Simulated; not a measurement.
# LaTlSO (element-swapped structure): how the settings move a relaxation

Aim: see which settings change the result for LaTlSO (element-swapped structure), by how much, and at what cost.

Method: reference: DFT PBE, plane waves, PAW, scalar-relativistic, no spin polarisation.

## Step 1: The system as given

Symmetry: P4/nmm, No. 129, tetragonal system. Conventional cell: a = 4.290 Å, b = 4.290 Å, c = 9.144 Å, α = 90.00°, β = 90.00°, γ = 90.00°. Around O (site symmetry -4m2) lie 4 La at 2.54 Å. Around S (site symmetry 4mm) lie 4 Tl at 2.60 Å. La (site symmetry 4mm) has 4 O at 2.54 Å as nearest neighbours. Tl (site symmetry -4m2) is surrounded by 4 S at 2.60 Å.

Coordinates:

```cif
data_structure
_symmetry_space_group_name_H-M 'P 1'
_symmetry_Int_Tables_number 1
_cell_length_a 4.2900
_cell_length_b 4.2900
_cell_length_c 9.1436
_cell_angle_alpha 90.000
_cell_angle_beta 90.000
_cell_angle_gamma 90.000
_cell_volume 168.28
loop_
_atom_site_label
_atom_site_type_symbol
_atom_site_fract_x
_atom_site_fract_y
_atom_site_fract_z
_atom_site_occupancy
O1 O 0.25000 0.75000 0.00000 1
O2 O 0.75000 0.25000 0.00000 1
S1 S 0.25000 0.25000 0.66100 1
S2 S 0.75000 0.75000 0.33900 1
La1 La 0.25000 0.25000 0.14780 1
La2 La 0.75000 0.75000 0.85220 1
Tl1 Tl 0.25000 0.75000 0.50000 1
Tl2 Tl 0.75000 0.25000 0.50000 1
```

## Step 2: Baseline

File input.yaml:

```yaml
crystal:
  lattice:
    - [4.290023, 0.0, 0.0]
    - [0.0, 4.290023, 0.0]
    - [0.0, 0.0, 9.143565]
  atoms:
    - { symbol: O, position: [0.25, 0.75, 0.0] }
    - { symbol: O, position: [0.75, 0.25, 0.0] }
    - { symbol: S, position: [0.25, 0.25, 0.661] }
    - { symbol: S, position: [0.75, 0.75, 0.339] }
    - { symbol: La, position: [0.25, 0.25, 0.1478] }
    - { symbol: La, position: [0.75, 0.75, 0.8522] }
    - { symbol: Tl, position: [0.25, 0.75, 0.5] }
    - { symbol: Tl, position: [0.75, 0.25, 0.5] }
  symmetry: { tolerance: 0.0003 }
kpoints:
  mp_grid: { grid: [4, 4, 2], shift: [0, 0, 0] }
magnetization:
  spin_polarized: false
scf:
  occupations: { method: fermi_dirac }
hamiltonian:
  pseudopotentials: { kind: paw }
  xc: pbe
basis:
  ecutwfc: 420
output:
  forces: true
  stress: true
  eigenvalues: true
relax:
  max_steps: 40
  cell: {}
```

The run is started by

```
$ dft run input.yaml --threads 1 --pin off --max-ram 2560MiB --backend cpu --events-out ev --progress --plain --runs-dir out
```

Output, shortened:

```text
Warning: RAYON_NUM_THREADS=1 ignored (pool sized by the plan → 1); use --threads N
[...]
Pseudopotentials: kind: paw
Pseudopotential: O, paw, valence charge 6, recommended cutoff 420 eV (normal), O.paw
Pseudopotential: S, paw, valence charge 6, recommended cutoff 420 eV (normal), S.paw
Pseudopotential: La, paw, valence charge 11, recommended cutoff 420 eV (normal), La.paw
Pseudopotential: Tl, paw, valence charge 13, recommended cutoff 420 eV (normal), Tl.paw
Functional definition: PBE
[...]
Crystal: 8 atoms, lattice volume = 168.281 Å³
Basis set: ecut = 420 eV, 3263 PW (Γ), exchange–correlation on 60×60×128 points (8 copies of the dense FFT grid, shifted against one another)
Bands: 44, of which v1, the nominal top of the filled ones, is band 36 counted from 1 (35 counted from 0)
Symmetry: 16 space group operations
Space group: P4/nmm (ITA 129), of the structure as read, at distance tolerance 1.7e-3 Å
k-points: 12 of 32
[...]
SCF iter   1: F=—  HF=-38333.163630 eV  |F-HF|=—  |Δ(HF+E_count)|=         —  Δρ=5.75e-3  dr2=1.20e-1  ethr=1.77e-3  ⟨swp⟩=5.8  Hψ=2224  notcnv=0
[...]
relax step   1: F+E_penalty+E_count = -38333.14039188 eV  Δ(F+E_penalty+E_count) = +0.000e0 eV  max|allowed force component| = 4.628e0 eV/Å  Δτ_max = 0.0000 Å  P = +9.689 GPa  Ω = 168.281 Å³  (9 SCF iters, dr2 threshold 1.00e-7 eV, accepted)
[...]
  atom   2  O      0.00000000     0.00000000     0.00000000
  atom   3  S      0.00000000     0.00000000     0.00072719
  atom   4  S      0.00000000     0.00000000    -0.00072719
  atom   5  La     0.00000000     0.00000000    -0.00187689
  atom   6  La     0.00000000     0.00000000     0.00187689
  atom   7  Tl     0.00000000     0.00000000     0.00000000
  atom   8  Tl     0.00000000     0.00000000     0.00000000
[...]
--- Stress (GPa, compression-positive) ---
       -0.018570       0.000000       0.000000
        0.000000      -0.018570       0.000000
        0.000000       0.000000       0.011717
  P = ⅓ Tr σ = -0.0085 GPa (-0.085 kbar)
--- Band table (eV; the first three rows and the last of 12) ---
[...]
--- Relaxed structure (10 steps of the walk, 10 accepted, 2 SCFs on fresh bases) ---
  F+E_penalty+E_count = -38337.64204859 eV   max|allowed force component| = 1.877e-3 eV/Å   (the final SCF, on the basis selected at the relaxed cell)
  cell:  # Å, volume = 184.2023 Å³
    - [4.240649458288992, -2.9930812245052582e-34, 0.0]
    - [-2.9930812245052582e-34, 4.240649458288992, 0.0]
    - [0.0, 0.0, 10.243073875882226]
  atoms:
    - { symbol: O, position: [0.24999999999999997, 0.75, 3.527619110428344e-19] }
    - { symbol: O, position: [0.75, 0.24999999999999997, 3.527619110428344e-19] }
    - { symbol: S, position: [0.24999999999999997, 0.24999999999999997, 0.7311493139019689] }
    - { symbol: S, position: [0.75, 0.75, 0.26885068609803114] }
    - { symbol: La, position: [0.24999999999999997, 0.24999999999999997, 0.11231556192267995] }
    - { symbol: La, position: [0.75, 0.75, 0.8876844380773198] }
    - { symbol: Tl, position: [0.24999999999999997, 0.75, 0.49999999999999994] }
    - { symbol: Tl, position: [0.75, 0.24999999999999997, 0.49999999999999994] }
```

Run time: 1.8 min. Hardware: 1 thread of Arm Neoverse V1, shared host; peak memory 0.47 GiB.

## Step 3: Variant: dr2_threshold 1.0e-05, xc_grid 4

input.yaml: that of step 2 with these lines changed.

```diff
@@ -21,2 +21,3 @@
   occupations: { method: fermi_dirac }
+  convergence: { dr2_threshold: 1.0e-05 }
 hamiltonian:
@@ -26,2 +27,3 @@
   ecutwfc: 420
+  xc_grid: 4
 output:
```

The run is started by

```
$ dft run input.yaml --threads 1 --pin off --max-ram 2560MiB --backend cpu --events-out ev --progress --plain --runs-dir out
```

Output, shortened:

```text
Warning: scf.convergence.dr2_threshold = 1e-5 eV is looser than this run's default, which is 1e-7 eV or tighter. The error in the forces grows as the threshold's square root, so leave the key out unless less accurate forces are enough
Warning: relax.cell: scf.convergence.dr2_threshold = 1e-5 eV is looser than the 8e-10 eV advised for a relaxation that steers and ends on the stress (1e-10 eV for each atom of the cell: 8). What an SCF threshold leaves in a stress goes as its square root, and in the free energy as the [...]
Warning: RAYON_NUM_THREADS=1 ignored (pool sized by the plan → 1); use --threads N
[...]
[... 6 set-up lines as earlier in the session ...]
[...]
Crystal: 8 atoms, lattice volume = 168.281 Å³
[...]
  atom   8  Tl     0.00000000     0.00000000     0.00000000
[...]
--- Stress (GPa, compression-positive) ---
       -0.018031       0.000000       0.000000
        0.000000      -0.018031       0.000000
        0.000000       0.000000       0.013529
  P = ⅓ Tr σ = -0.0075 GPa (-0.075 kbar)
--- Band table (eV; the first three rows and the last of 12) ---
[...]
--- Relaxed structure (10 steps of the walk, 10 accepted, 2 SCFs on fresh bases) ---
  F+E_penalty+E_count = -38337.64209059 eV   max|allowed force component| = 3.933e-3 eV/Å   (the final SCF, on the basis selected at the relaxed cell)
  cell:  # Å, volume = 184.1896 Å³
    - [4.240588744456397, -4.489621836757888e-34, 0.0]
    - [-5.9861624490105165e-34, 4.240588744456397, 0.0]
    - [0.0, 0.0, 10.242663047660074]
  atoms:
    - { symbol: O, position: [0.25, 0.7500000000000001, -3.82405769113661e-19] }
    - { symbol: O, position: [0.7500000000000001, 0.25, -3.82405769113661e-19] }
    - { symbol: S, position: [0.25, 0.25, 0.7311495809610467] }
    - { symbol: S, position: [0.7500000000000001, 0.7500000000000001, 0.26885041903895324] }
    - { symbol: La, position: [0.25, 0.25, 0.11233178438621591] }
    - { symbol: La, position: [0.7500000000000001, 0.7500000000000001, 0.8876682156137841] }
    - { symbol: Tl, position: [0.25, 0.7500000000000001, 0.5] }
    - { symbol: Tl, position: [0.7500000000000001, 0.25, 0.5] }
```

Run time: 1.8 min. Hardware: 1 thread of Arm Neoverse V1, shared host; peak memory 0.62 GiB.

Changing the convergence setting and numerical grids hardly moves the energy: 0.0 meV/atom.

## Step 4: Changed: chi_scale 0.0

input.yaml: that of step 2 with these lines changed.

```diff
@@ -21,2 +21,3 @@
   occupations: { method: fermi_dirac }
+  initial_density: { chi_scale: 0.0 }
 hamiltonian:
```

The run is started by

```
$ dft run input.yaml --threads 1 --pin off --max-ram 2560MiB --backend cpu --events-out ev --progress --plain --runs-dir out
```

Output, shortened:

```text
Warning: RAYON_NUM_THREADS=1 ignored (pool sized by the plan → 1); use --threads N
[...]
[... 6 set-up lines as earlier in the session ...]
[...]
Crystal: 8 atoms, lattice volume = 168.281 Å³
Basis set: ecut = 420 eV, 3263 PW (Γ), exchange–correlation on 60×60×128 points (8 copies of the dense FFT grid, shifted against one another)
Bands: 44, of which v1, the nominal top of the filled ones, is band 36 counted from 1 (35 counted from 0)
[... 2 set-up lines as earlier in the session ...]
[...]
  F+E_penalty+E_count = -38337.64205078 eV   max|allowed force component| = 2.065e-3 eV/Å   (the final SCF, on the basis selected at the relaxed cell)
  cell:  # Å, volume = 184.1998 Å³
    - [4.240630790718682, -3.928419107163152e-34, 0.0]
    - [-4.489621836757888e-34, 4.240630790718682, 0.0]
    - [0.0, 0.0, 10.243027601906082]
  atoms:
    - { symbol: O, position: [0.24999999999999997, 0.7499999999999999, 3.9129892653490884e-19] }
    - { symbol: O, position: [0.7499999999999999, 0.24999999999999997, 3.9129892653490894e-19] }
    - { symbol: S, position: [0.24999999999999997, 0.24999999999999997, 0.7311502440860493] }
    - { symbol: S, position: [0.7499999999999999, 0.7499999999999999, 0.26884975591395077] }
    - { symbol: La, position: [0.24999999999999997, 0.24999999999999997, 0.1123178486394353] }
    - { symbol: La, position: [0.7499999999999999, 0.7499999999999999, 0.8876821513605646] }
    - { symbol: Tl, position: [0.24999999999999997, 0.7499999999999999, 0.5] }
    - { symbol: Tl, position: [0.7499999999999999, 0.24999999999999997, 0.5] }
```

Wall time 1.8 min (1 thread of Arm Neoverse V1, shared host); peak memory 0.46 GiB.

The changed start doesn't alter the result here (within 0.5 meV/atom). Cost: 82 SCF cycles against 81.

## Step 5: Changing settings: occupations.method tetrahedron, hubbard.sites [{species: La, l: f, u_eff: 6.0}], hubbard.double_counting fll

input.yaml: that of step 2 with these lines changed.

```diff
@@ -20,3 +20,3 @@
 scf:
-  occupations: { method: fermi_dirac }
+  occupations: { method: tetrahedron }
 hamiltonian:
@@ -24,2 +24,3 @@
   xc: pbe
+  hubbard: { sites: [{ species: La, l: f, u_eff: 6.0 }], double_counting: fll }
 basis:
@@ -30,2 +31,6 @@
   eigenvalues: true
+  write_density: true
+  write_potential: true
+  elf: true
+  volumetric_format: npy
 relax:
```

The run is started by

```
$ dft run input.yaml --threads 1 --pin off --max-ram 2560MiB --backend cpu --events-out ev --progress --plain --runs-dir out
```

Output, shortened:

```text
Warning: relax: with tetrahedron occupations the Hellmann–Feynman forces and the energy need not agree along the walk (scf.occupations.method in the input reference, under Limitations); prefer a smearing scheme for the relaxation and re-run the relaxed geometry with tetrahedron [...]
Warning: output.forces, output.stress, relax.cell or npt_langevin: where a Kohn–Sham band that disperses or a degenerate level is filled in part under the method tetrahedron, the forces or the stress that this run publishes need not agree with its energy (scf.occupations.method in the [...]
Warning: RAYON_NUM_THREADS=1 ignored (pool sized by the plan → 1); use --threads N
O: projections on atomic orbitals take those of the free atom [He] 2s2 2p4, of charge +0.00 (hamiltonian.pseudopotentials.projection_atoms); the dataset's partial waves leave at most 1.9e-8 of an orbital's norm unspanned inside its sphere
S: projections on atomic orbitals take those of the free atom [Ne] 3s2 3p4, of charge +0.00 (hamiltonian.pseudopotentials.projection_atoms); the dataset's partial waves leave at most 1.6e-7 of an orbital's norm unspanned inside its sphere
[...]
  atom   8  Tl     0.00000000     0.00000000     0.00000000
[...]
--- Stress (GPa, compression-positive) ---
       -0.005856       0.000000       0.000000
        0.000000      -0.005856       0.000000
        0.000000       0.000000       0.015895
  P = ⅓ Tr σ = 0.0014 GPa (0.014 kbar)
--- Band table (eV; the first three rows and the last of 12) ---
[...]
Occupation matrices written to <dir>
--- Relaxed structure (10 steps of the walk, 10 accepted, 2 SCFs on fresh bases) ---
  F+E_penalty+E_count = -38336.56536852 eV   max|allowed force component| = 1.536e-3 eV/Å   (the final SCF, on the basis selected at the relaxed cell)
  cell:  # Å, volume = 187.0587 Å³
    - [4.2616475454982, 3.180148801036837e-34, 0.0]
    - [3.180148801036837e-34, 4.2616475454982, 0.0]
    - [0.0, 0.0, 10.299659739761426]
  atoms:
    - { symbol: O, position: [0.25, 0.7499999999999999, 5.928771614165329e-21] }
    - { symbol: O, position: [0.7499999999999999, 0.25, 5.928771614165329e-21] }
    - { symbol: S, position: [0.25, 0.25, 0.7286334138580902] }
    - { symbol: S, position: [0.7499999999999999, 0.7499999999999999, 0.27136658614191] }
    - { symbol: La, position: [0.25, 0.25, 0.11298668937272453] }
    - { symbol: La, position: [0.7499999999999999, 0.7499999999999999, 0.8870133106272752] }
    - { symbol: Tl, position: [0.25, 0.7499999999999999, 0.5] }
    - { symbol: Tl, position: [0.7499999999999999, 0.25, 0.5] }
```

Run time: 2.4 min. Hardware: 1 thread of Arm Neoverse V1, shared host; peak memory 0.58 GiB.

Changing the smearing and Hubbard U moves the energy by +132.8 meV/atom (σ→0 values), and the gap on the mesh goes from 0.27 to 0.31 eV and the final volume goes from 184.20 to 187.06 Å³. The U term adds an energy of its own, so the shift says nothing about which run is better.

## Step 6: Variant: occupations.method gaussian, occupations.width 0.1

input.yaml: that of step 2 with these lines changed.

```diff
@@ -20,3 +20,3 @@
 scf:
-  occupations: { method: fermi_dirac }
+  occupations: { method: gaussian, width: 0.1 }
 hamiltonian:
```

The run is started by

```
$ dft run input.yaml --threads 1 --pin off --max-ram 2560MiB --backend cpu --events-out ev --progress --plain --runs-dir out
```

Output, shortened:

```text
Warning: RAYON_NUM_THREADS=1 ignored (pool sized by the plan → 1); use --threads N
[...]
[... 6 set-up lines as earlier in the session ...]
[...]
Crystal: 8 atoms, lattice volume = 168.281 Å³
Basis set: ecut = 420 eV, 3263 PW (Γ), exchange–correlation on 60×60×128 points (8 copies of the dense FFT grid, shifted against one another)
Bands: 44, of which v1, the nominal top of the filled ones, is band 36 counted from 1 (35 counted from 0)
[... 2 set-up lines as earlier in the session ...]
[...]
--- Band table (eV; the first three rows and the last of 12) ---
[...]
--- Relaxed structure (10 steps of the walk, 10 accepted, 2 SCFs on fresh bases) ---
  F+E_penalty+E_count = -38337.63335644 eV   max|allowed force component| = 1.088e-3 eV/Å   (the final SCF, on the basis selected at the relaxed cell)
  cell:  # Å, volume = 184.2635 Å³
    - [4.2421731244805825, 2.1512771301131545e-34, 0.0]
    - [2.1512771301131545e-34, 4.2421731244805825, 0.0]
    - [0.0, 0.0, 10.239117246421051]
  atoms:
    - { symbol: O, position: [0.25, 0.7500000000000001, -2.3715086456661305e-20] }
    - { symbol: O, position: [0.7500000000000001, 0.25, -2.3715086456661205e-20] }
    - { symbol: S, position: [0.25, 0.25, 0.7306644914090397] }
    - { symbol: S, position: [0.7500000000000001, 0.7500000000000001, 0.26933550859096017] }
    - { symbol: La, position: [0.25, 0.25, 0.11227939433062828] }
    - { symbol: La, position: [0.7500000000000001, 0.7500000000000001, 0.8877206056693715] }
    - { symbol: Tl, position: [0.25, 0.7500000000000001, 0.5] }
    - { symbol: Tl, position: [0.7500000000000001, 0.25, 0.5] }
```

Run time: 1.7 min. Hardware: 1 thread of Arm Neoverse V1, shared host; peak memory 0.48 GiB.

Changing the smearing moves the energy by -0.7 meV/atom (σ→0 values), and the final volume goes from 184.20 to 184.26 Å³.

## Step 7: Side by side

```csv
run,ending,energy change,pressure (GPa),gap (eV),force (eV/Å),cycles,time
reference,converged,0,0.0,0.27,0.00,81,1.8 min
"1: dr2_threshold 1.0e-05, xc_grid 4",converged,0.0 meV/atom,0.0,0.27,0.00,59,1.8 min
2: chi_scale 0.0,converged,0.0 meV/atom,0.0,0.27,0.00,82,1.8 min
"3: occupations.method tetrahedron, hubbard.sites [{species: La, l: f, u_eff: 6.0}], hubbard.double_counting fll",converged,+132.8 meV/atom (σ→0) (U changed: no physical gain or loss),0.0,0.31,0.00,113,2.4 min
"4: occupations.method gaussian, occupations.width 0.1",converged,-0.7 meV/atom (σ→0),0.0,0.27,0.00,-,1.7 min
```

Times don't compare one to one where runs were asked for different outputs or read a saved state (see the inputs); cycles may leave out searches for a lower state.

**Reading.** A changed U is a change of model: its shifts are not errors of convergence. The gap of the reference lacks spin-orbit coupling, though the cell holds La and Tl.

The reference has limits of its own: spin-orbit coupling, which can shrink the gap with elements this heavy, is left out.
